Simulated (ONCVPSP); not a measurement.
# Mg: generating and testing an ONCV potential

Do these settings give a usable potential? It is generated, then checked for transferability, scattering, ghosts and hardness.

Program: ONCVPSP 4.0.1. Reference atom: PBEsol, scalar-relativistic, spherical and spin-unpolarised. All values are calculated.

## 1. Starting point

The settings as typed:

```
element                 : magnesium (Mg, Z = 12)
type                    : optimised norm-conserving Vanderbilt (ONCV)
frozen core             : [Ne]
valence charge          : 2
reference configuration : 3s2
partial waves           : 3s: rc 2.00 bohr, ncon 4, nbas 7, qcut 3.2 1/bohr, 2 projectors, debl 2.6 Ha; p scattering state at 0.18 Ha: rc 1.95 bohr, ncon 4, nbas 7, qcut 4.9 1/bohr, 2 projectors, debl 0.9 Ha; d scattering state at 0.05 Ha: rc 2.10 bohr, ncon 4, nbas 8, qcut 5.2 1/bohr, 2 projectors, debl 2.9 Ha
local potential         : polynomial inside 1.25 bohr (lpopt 4, dvloc0 4 Ha)
core correction         : polynomial model core, fcfact 0.15
```

The outer shells as boxes (Hund's rule for the drawing; the calculation is spin-unpolarised):

```
[Ne] core
3s [↑↓]
```

The nodes and maxima of the atom's own shells, from an earlier all-electron run, set the scale for the radii.

All-electron outer shells of the reference configuration (PBEsol, scalar-relativistic, ld1.x):

```tsv
shell	level (eV)	outermost node (bohr)	outermost maximum (bohr)
2p	-46.55	–	0.48
3s	-4.68	0.90	2.56
3p	-1.30	0.96	3.50
```

## 2. The generation run

The input, Mg.dat:

```
# ATOM AND REFERENCE CONFIGURATION
# atsym  z   nc   nv     iexc    psfile
  Mg 12.00    3    1  -116133      upf
#
#   n    l    f
    1    0    2.00
    2    0    2.00
    2    1    6.00
    3    0    2.00
#
# PSEUDOPOTENTIAL AND OPTIMIZATION
# lmax
    2
#
#   l,   rc,      ep,       ncon, nbas, qcut
    0    2.00    0.00    4    7    3.20
    1    1.95    0.18    4    7    4.90
    2    2.10    0.05    4    8    5.20
#
# LOCAL POTENTIAL
# lloc, lpopt,  rc(5),   dvloc0
    4    4    1.25    4.00
#
# VANDERBILT-KLEINMAN-BYLANDER PROJECTORs
# l, nproj, debl
    0    2    2.60
    1    2    0.90
    2    2    2.90
#
# MODEL CORE CHARGE
# icmod, fcfact, rcfact
    1    0.15    0.00
#
# LOG DERIVATIVE ANALYSIS
# epsh1, epsh2, depsh
   -2.00    5.00    0.02
#
# OUTPUT GRID
# rlmax, drl
    6.00    0.01
#
# TEST CONFIGURATIONS
# ncnf
    4
# nvcnf
#   n    l    f
    1
    3    0    1.00
#
    1
    3    0    1.50
#
    2
    3    0    1.00
    3    1    1.00
#
    2
    3    0    0.00
    3    1    2.00
#
```

Run with:

```bash
oncvpsp.x < Mg.dat > Mg.out
```

The output, Mg.out (without the consistency checks and plot data):

```text
ONCVPSP  (Optimized Norm-Conservinng Vanderbilt PSeudopotential)
scalar-relativistic version 4.0.1

#   n    l    f        energy (Ha)
    1    0    2.00    -4.6180734E+01
    2    0    2.00    -2.9250022E+00
    2    1    6.00    -1.7107203E+00
    3    0    2.00    -1.7196491E-01

Reference configufation results
  iterations    26
  all-electron total energy (Ha)   -1.99840359D+02

Begin loop to  construct optimized pseudo wave functions
and semi-local pseudopoentials for all angular momenta

   Wellstate for l =  0  n =  5
     eigenvalue =   2.4280
     asymptotic potential =   2.9280
     half-point radius =  3.7983

Calculating optimized projector #   1

 for l=   0

    Fraction of norm inside rc  0.171063
    Optimizing pswf for qcut=   3.20 a_B^-1,  ecut=   5.13 Ha
    Residual kinetic energy error=  1.08D-04 Ha

    Energy error per electron        Cutoff
         Ha          eV             Ha
         0.01000     0.27211        2.00
         0.00100     0.02721        3.73
         0.00010     0.00272        5.37
         0.00001     0.00027       11.45

Calculating optimized projector #   2

 for l=   0

    Fraction of norm inside rc  0.139235
    Optimizing pswf for qcut=   3.20 a_B^-1,  ecut=   5.13 Ha
    Residual kinetic energy error=  3.70D-02 Ha

    Energy error per electron        Cutoff
         Ha          eV             Ha
         0.01000     0.27211        6.52
         0.00100     0.02721       25.53
         0.00010     0.00272       42.87
         0.00001     0.00027       56.52

   Wellstate for l =  1  n =  3
     eigenvalue =   0.1800
     asymptotic potential =   0.6800
     half-point radius =  3.3963

   Wellstate for l =  1  n =  4
     eigenvalue =   1.0800
     asymptotic potential =   1.5800
     half-point radius =  3.9778

Calculating optimized projector #   1

 for l=   1

    Fraction of norm inside rc  0.217905
    Optimizing pswf for qcut=   4.91 a_B^-1,  ecut=  12.05 Ha
    Residual kinetic energy error=  2.60D-04 Ha

    Energy error per electron        Cutoff
         Ha          eV             Ha
         0.01000     0.27211        1.60
         0.00100     0.02721        9.08
         0.00010     0.00272       24.09
         0.00001     0.00027       38.97

Calculating optimized projector #   2

 for l=   1

    Fraction of norm inside rc  0.235614
    Optimizing pswf for qcut=   4.91 a_B^-1,  ecut=  12.05 Ha
    Residual kinetic energy error=  1.18D-02 Ha

    Energy error per electron        Cutoff
         Ha          eV             Ha
         0.01000     0.27211       12.68
         0.00100     0.02721       43.50
         0.00010     0.00272       53.96
         0.00001     0.00027       71.84

   Wellstate for l =  2  n =  3
     eigenvalue =   0.0500
     asymptotic potential =   0.5500
     half-point radius = 24.6477

   Wellstate for l =  2  n =  5
     eigenvalue =   2.9500
     asymptotic potential =   3.4500
     half-point radius =  3.6925

Calculating optimized projector #   1

 for l=   2

    Fraction of norm inside rc  0.004678
    Optimizing pswf for qcut=   5.20 a_B^-1,  ecut=  13.50 Ha
    Residual kinetic energy error=  3.44D-07 Ha

    Energy error per electron        Cutoff
         Ha          eV             Ha
         0.01000     0.27211        0.40
         0.00100     0.02721        1.48
         0.00010     0.00272        5.02
         0.00001     0.00027        9.01

Calculating optimized projector #   2

 for l=   2

    Fraction of norm inside rc  0.204276
    Optimizing pswf for qcut=   5.20 a_B^-1,  ecut=  13.50 Ha
    Residual kinetic energy error=  5.35D-03 Ha

    Energy error per electron        Cutoff
         Ha          eV             Ha
         0.01000     0.27211       12.35
         0.00100     0.02721       23.63
         0.00010     0.00272       62.63
         0.00001     0.00027       71.40

Construct Vanderbilt / Kleinmman-Bylander projectors

B matrix Hermiticity error, ll=   0
   1   2   -7.1381E-05

  Orthonormal projector coefficients  3.2399E+00  5.9298E-01

B matrix Hermiticity error, ll=   1
   1   2    3.0781E-05

  Orthonormal projector coefficients -9.5835E+00  7.6057E-01

B matrix Hermiticity error, ll=   2
   1   2   -4.9624E-06

  Orthonormal projector coefficients -2.5303E+00 -7.1751E-01

Model core correction analysis
  based on d2Exc/dn_idn_j

d2excae - all-electron derivatives

   -8.048219D-03

d2excps - pseudofunction derivatives with no core correction

   -1.118207D-02

rms 2nd derivative error    3.133853E-03

Polynomial model core charge

d2excps - pseudofunction derivatives with core correction

   -8.247143D-03

rms 2nd derivative error    1.989239E-04

Pseudoatom total energy   -0.833755

Diagnostic tests using Vanderbilt-Kleinman-Bylander pseudopotentials
  1 or more projectors used as specified by nproj input data

   l    rcore       rmatch      e in        delta e   norm test  slope test

   0   2.0014743   2.0622434  -0.1719649  -0.0000000   1.0000097   1.0000069
   0   2.0014743   2.0622434   2.4280351   0.0000029   1.0001659   1.0001659

   1   1.9541509   2.0134831   0.1800000   0.0000030   1.0001042   1.0001042
run_diag: lschvkbbe ERROR   2   2   1  60  1.08000001E+00  9.22000013E-01
   1   1.9541509   2.0134831   1.0800000  -0.1580000   0.3052615   0.4593443

   2   2.1121845   2.1763150   0.0500000   0.0000024   1.0000075   1.0000075
   2   2.1121845   2.1763150   2.9500000   0.0000220   1.0000766   1.0000766

 Testing for bound ghosts
   n   l    E NL Schr. Eq   E Basis Diag.   E Cutoff

   1   0       -0.171965       -0.153048     46.35

       1                       -0.769747     57.51  WARNING - GHOST(-)
   2   1       -0.047904        0.015471     57.51

 Testing for highly-localized positive-energy ghosts
       l    <radius>/rc     E Basis Diag.   E Cutoff

       0        0.989194        5.015781     46.35  WARNING - GHOST(+)

Test configuration 0

   n   l     f        eae           eps        diff
   1   0  2.0000  -46.18073371
   2   0  2.0000   -2.92500224
   2   1  6.0000   -1.71072028
   3   0  2.0000   -0.17196491   -0.17196494   -2.84D-08

    Total energies and differences
      AE_ref= -1.99840359D+02  AE_tst= -1.99840359D+02  dif=  0.00D+00
      PS_ref= -8.33754947D-01  PS_tst= -8.33754947D-01  dif= -3.33D-16
      PSP excitation error=  3.33D-16

Test configuration 1

   n   l     f        eae           eps        diff
   1   0  2.0000  -46.51888254
   2   0  2.0000   -3.25805783
   2   1  6.0000   -2.04336711
   3   0  1.0000   -0.41564434   -0.41549396    1.50D-04

    Total energies and differences
      AE_ref= -1.99840359D+02  AE_tst= -1.99549283D+02  dif=  2.91D-01
      PS_ref= -8.33754947D-01  PS_tst= -5.42684069D-01  dif=  2.91D-01
      PSP excitation error=  5.59D-06

Test configuration 2

   n   l     f        eae           eps        diff
   1   0  2.0000  -46.33920990
   2   0  2.0000   -3.08150963
   2   1  6.0000   -1.86706563
   3   0  1.5000   -0.28971252   -0.28972659   -1.41D-05

    Total energies and differences
      AE_ref= -1.99840359D+02  AE_tst= -1.99725374D+02  dif=  1.15D-01
      PS_ref= -8.33754947D-01  PS_tst= -7.18762796D-01  dif=  1.15D-01
      PSP excitation error= -7.12D-06

Test configuration 3

   n   l     f        eae           eps        diff
   1   0  2.0000  -46.25849609
   2   0  2.0000   -3.00147979
   2   1  6.0000   -1.78663997
   3   0  1.0000   -0.20670705   -0.20666511    4.19D-05
   3   1  1.0000   -0.07555842   -0.07552709    3.13D-05

    Total energies and differences
      AE_ref= -1.99840359D+02  AE_tst= -1.99712678D+02  dif=  1.28D-01
      PS_ref= -8.33754947D-01  PS_tst= -7.06028942D-01  dif=  1.28D-01
      PSP excitation error= -4.45D-05

Test configuration 4

   n   l     f        eae           eps        diff
   1   0  2.0000  -46.32858002
   2   0  2.0000   -3.07046610
   2   1  6.0000   -1.85498122
   3   1  2.0000   -0.09691589   -0.09686564    5.03D-05

    Total energies and differences
      AE_ref= -1.99840359D+02  AE_tst= -1.99578476D+02  dif=  2.62D-01
      PS_ref= -8.33754947D-01  PS_tst= -5.71992719D-01  dif=  2.62D-01
      PSP excitation error=  1.21D-04
```

It took 3.4 s on 1 thread of Intel Xeon Platinum 8488C, shared host.

All-electron and pseudo partial waves u(r) = r·R(r), from the program's wave files:

| r (bohr) | 3s AE | 3s PS |
| --- | --- | --- |
| 0.105 | 0.0999 | 0.0097 |
| 0.210 | -0.0516 | 0.0204 |
| 0.315 | -0.1790 | 0.0331 |
| 0.420 | -0.2364 | 0.0486 |
| 0.525 | -0.2339 | 0.0676 |
| 0.630 | -0.1913 | 0.0904 |
| 0.735 | -0.1254 | 0.1173 |
| 0.840 | -0.0482 | 0.1482 |
| 0.945 | 0.0325 | 0.1826 |
| 1.050 | 0.1116 | 0.2200 |
| 1.155 | 0.1863 | 0.2597 |
| 1.260 | 0.2547 | 0.3009 |
| 1.365 | 0.3162 | 0.3426 |
| 1.470 | 0.3705 | 0.3839 |
| 1.575 | 0.4178 | 0.4234 |
| 1.680 | 0.4585 | 0.4603 |
| 1.785 | 0.4930 | 0.4934 |
| 1.890 | 0.5220 | 0.5220 |
| 1.995 | 0.5456 | 0.5456 |
| 2.100 | 0.5643 | 0.5643 |
| 2.205 | 0.5784 | 0.5784 |
| 2.310 | 0.5884 | 0.5884 |
| 2.415 | 0.5945 | 0.5944 |
| 2.520 | 0.5971 | 0.5971 |
| 2.625 | 0.5967 | 0.5967 |
| 2.730 | 0.5936 | 0.5936 |

Densities times 4π (e/bohr³); a dash where the program caps the true core:

| r (bohr) | pseudo valence | true core | model core |
| --- | --- | --- | --- |
| 0.105 | 0.01707 | – | 1.038 |
| 0.315 | 0.0221 | – | 1.03 |
| 0.525 | 0.03314 | – | 0.9882 |
| 0.735 | 0.05096 | – | 0.8923 |
| 0.945 | 0.07463 | – | 0.7405 |
| 1.155 | 0.1011 | – | 0.553 |
| 1.365 | 0.126 | 0.7365 | 0.3631 |
| 1.575 | 0.1446 | 0.2713 | 0.2041 |
| 1.785 | 0.1528 | 0.1019 | 0.09615 |
| 1.995 | 0.1496 | 0.03911 | 0.03907 |
| 2.205 | 0.1376 | 0.01529 | 0.01529 |
| 2.415 | 0.1212 | 0.00607 | 0.00607 |
| 2.625 | 0.1034 | 0.00244 | 0.00244 |

## 3. Transferability, from the output's test configurations

The tests as a table, with energies relative to 3s2.

```csv
valence configuration,charge,ΔE all-electron (eV),error AE − PS (meV)
3s1,+1,7.921,+0.2
3s1.5,+0.5,3.129,-0.2
3s1 3p1,0,3.474,-1.2
3s0 3p2,0,7.126,+3.3
```

## 4. Logarithmic derivatives

Taken from the files of the generation run. The phase is arctan(r·R′/R) of the radial function R, unwrapped, with energies in Ha. A pole is an energy at which the radial function vanishes at the test radius. The pseudo phase is shifted by a multiple of π to meet the all-electron one at the reference energy. Levels narrower than the energy grid can be missing from the poles. The last column is the largest difference on the grid between −0.5 and +0.5 Ha.

```tsv
channel	radius (bohr)	reference (Ha)	poles AE	poles PS	window around the reference with phases within 0.05 rad (Ha)	largest difference near zero (rad)
s	2.03	-0.17	1.97	1.96	below 3.6	0.002
p	1.98	0.18	-1.67, 2.49	-0.76, 2.56	-0.5 to 3.6	0.018
d	2.14	0.05	2.02	2.02	the whole range	0.000
```

Phases (rad) along the scan:

| E (Ha) | p AE | p PS | s AE | s PS |
| --- | --- | --- | --- | --- |
| -1.98 | 1.071 | 1.223 | 1.210 | 1.195 |
| -1.62 | -1.693 | 1.171 | 1.139 | 1.128 |
| -1.26 | -1.930 | 1.089 | 1.031 | 1.023 |
| -0.90 | -2.057 | 0.849 | 0.839 | 0.833 |
| -0.54 | -2.238 | -2.188 | 0.443 | 0.440 |
| -0.18 | -2.581 | -2.575 | -0.284 | -0.284 |
| 0.18 | -3.242 | -3.242 | -0.900 | -0.901 |
| 0.54 | -3.918 | -3.918 | -1.201 | -1.203 |
| 0.90 | -4.273 | -4.273 | -1.356 | -1.358 |
| 1.26 | -4.453 | -4.453 | -1.451 | -1.453 |
| 1.62 | -4.560 | -4.559 | -1.519 | -1.520 |
| 1.98 | -4.633 | -4.631 | -1.573 | -1.573 |
| 2.34 | -4.691 | -4.685 | -1.622 | -1.622 |
| 2.70 | -4.741 | -4.729 | -1.672 | -1.672 |
| 3.06 | -4.790 | -4.770 | -1.730 | -1.735 |
| 3.42 | -4.846 | -4.810 | -1.810 | -1.835 |
| 3.78 | -4.919 | -4.853 | -1.941 | -2.082 |
| 4.14 | -5.034 | -4.903 | -2.223 | -3.389 |
| 4.50 | -5.266 | -4.966 | -2.991 | -4.416 |
| 4.86 | -5.908 | -5.056 | -3.919 | -4.628 |

## 5. Plane-wave cutoff and ghosts

From the same output: the cutoffs (Ha) at which the residual kinetic energy of the hardest occupied pseudo-wave falls to 1 and 0.1 mHa per electron are 3.7 Ha and 5.4 Ha.

The program's own ghost test: GHOST(-) flagged for p at -20.9 eV; GHOST(+) flagged for s at 136.5 eV.

Cutoff (Ha) at which the first wave of each channel reaches a given error (Ha per electron):

| error | s | p | d |
| --- | --- | --- | --- |
| 1.0e-02 | 2.0 | 1.6 | 0.4 |
| 3.2e-03 | 3.0 | 5.6 | 0.8 |
| 1.0e-03 | 3.7 | 9.1 | 1.5 |
| 3.2e-04 | 4.5 | 11.7 | 2.9 |
| 1.0e-04 | 5.4 | 24.1 | 5.0 |
| 3.2e-05 | 8.1 | 35.2 | 7.2 |
| 1.0e-05 | 11.4 | 39.0 | 9.0 |

## 6. Summary of results

| quantity | value |
| --- | --- |
| cutoffs for 1 and 0.1 mHa per electron, occupied waves | 3.7 Ha and 5.4 Ha |
| bound ghosts | p at -20.95 eV |
| GHOST(+) flags | s at 136 eV |
| largest test error (AE − PS) | +3.3 meV, for 3s0 3p2 |
| largest phase difference near zero energy, channels read | 0.018 rad |
| rms error of d²Exc/dn², without and with the model core | 3.13 and 0.20 mHa |

What this shows: A bound ghost (p) makes it unfit for use: electrons can fall into a state that the atom doesn't have. By total energies transferability is very good: the largest error is 3.3 meV on 7.1 eV, for 3s0 3p2. Atomic tests can pass in spite of a ghost, since they solve only for the levels asked. By its cutoff, 3.7 Ha for the looser tolerance, it is soft on the atom at that tolerance. That counts occupied waves only; other projectors can need more. Near zero energy the phases of the channels with partial waves agree within 0.018 rad. The program also flags highly localised states, GHOST(+) (s). These are tests on the free atom; a crystal test is still owed.
